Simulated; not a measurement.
# Sn3C: one candidate of a structure search

Where does this trial cell of Sn3C go when cell and atoms are let free?

Method: DFT PBE, scalar-relativistic, plane waves, PAW.

### 1 Starting point

Symmetry: P6/mmm, No. 191, hexagonal system. The conventional cell has a = 4.843 Å, b = 4.843 Å, c = 5.557 Å, α = 90.00°, β = 90.00°, γ = 120.00°. Around Sn (site symmetry mmm) lie 4 Sn at 2.42 Å. C (site symmetry 6/mmm) is surrounded by 12 Sn at 3.69 Å.

Structure file:

```cif
data_structure
_symmetry_space_group_name_H-M 'P6/mmm'
_symmetry_Int_Tables_number 191
_cell_length_a 4.8430
_cell_length_b 4.8430
_cell_length_c 5.5571
_cell_angle_alpha 90.000
_cell_angle_beta 90.000
_cell_angle_gamma 120.000
_cell_volume 112.88
loop_
_atom_site_label
_atom_site_type_symbol
_atom_site_symmetry_multiplicity
_atom_site_Wyckoff_symbol
_atom_site_fract_x
_atom_site_fract_y
_atom_site_fract_z
_atom_site_occupancy
Sn1 Sn 3 f 0.50000 0.00000 0.00000 1
C1 C 1 b 0.00000 0.00000 0.50000 1
```

The cell is invented: random cell by space group and Wyckoff sites (P6/mmm, No. 191). Its size is a rough estimate.

### 2 A first look at the guess

The input, input.yaml:

```yaml
crystal:
  lattice:
    - [4.84300319, 0.0, 0.0]
    - [-2.42150159, 4.19416379, 0.0]
    - [0.0, 0.0, 5.55713861]
  atoms:
    - { symbol: Sn, position: [0.5, 0.0, 0.0] }
    - { symbol: Sn, position: [0.0, 0.5, 0.0] }
    - { symbol: Sn, position: [0.5, 0.5, 0.0] }
    - { symbol: C, position: [0.0, 0.0, 0.5] }
basis:
  ecutwfc: 420
kpoints:
  mp_grid: { grid: [6, 6, 4] }
hamiltonian:
  xc: pbe
scf:
  occupations: { method: gaussian, width: 0.1 }
  lower_state_search: "off"
output:
  forces: true
  stress: true
  eigenvalues: true
```

Run with:

```bash
$ dft run input.yaml --threads 1 --pin off --max-ram 2560MiB --backend cpu --events-out ev --progress --plain --runs-dir out
```

What it wrote (excerpt; [...] marks lines left out):

```text
Warning: RAYON_NUM_THREADS=1 ignored (pool sized by the plan → 1); use --threads N
[...]
Pseudopotentials: kind: paw
Pseudopotential: Sn, paw, valence charge 14, recommended cutoff 420 eV (normal), Sn.paw
Pseudopotential: C, paw, valence charge 4, recommended cutoff 420 eV (normal), C.paw
Functional definition: PBE
[...]
Crystal: 4 atoms, lattice volume = 112.879 Å³
Basis set: ecut = 420 eV, 2209 PW (Γ), exchange–correlation on 72×72×80 points (8 copies of the dense FFT grid, shifted against one another)
Bands: 28, of which v1, the nominal top of the filled ones, is band 23 counted from 1 (22 counted from 0)
Symmetry: 24 space group operations
Space group: P6/mmm (ITA 191), of the structure as read, at distance tolerance 4.8e-5 Å
[...]
SCF converged after 8 iterations
Free energy (F): -18308.506345 eV
[...]
E sigma→0 (E₀):  -18308.494718 eV
Entropy (-TS):   -0.023255 eV (-5.814 meV/atom)
Fermi energy:    7.166867 eV
[...]
--- Forces (eV/Å), atoms counted from 1 ---
  atom   1  Sn     0.00000000     0.00000000     0.00000000
  atom   2  Sn     0.00000000     0.00000000     0.00000000
  atom   3  Sn    -0.00000000    -0.00000000     0.00000000
  atom   4  C     -0.00000000    -0.00000000     0.00000000
[...]
--- Stress (GPa, compression-positive) ---
       53.045288       0.000000       0.000000
        0.000000      53.045288      -0.000000
        0.000000      -0.000000      -8.439749
  P = ⅓ Tr σ = 32.5503 GPa (325.503 kbar)
--- Band table (eV; the first three rows and the last of 21) ---
[...]
```

Wall time 5.7 s (1 thread of AMD EPYC 7R43 (Zen 3), shared host); peak memory 0.42 GiB.

From the probe: pressure 32.6 GPa, largest force 0.00 eV/Å, gap on this mesh none (metal). A guess like this is first relaxed loosely on the coarse mesh.

(Continued in part 2 of 3.)
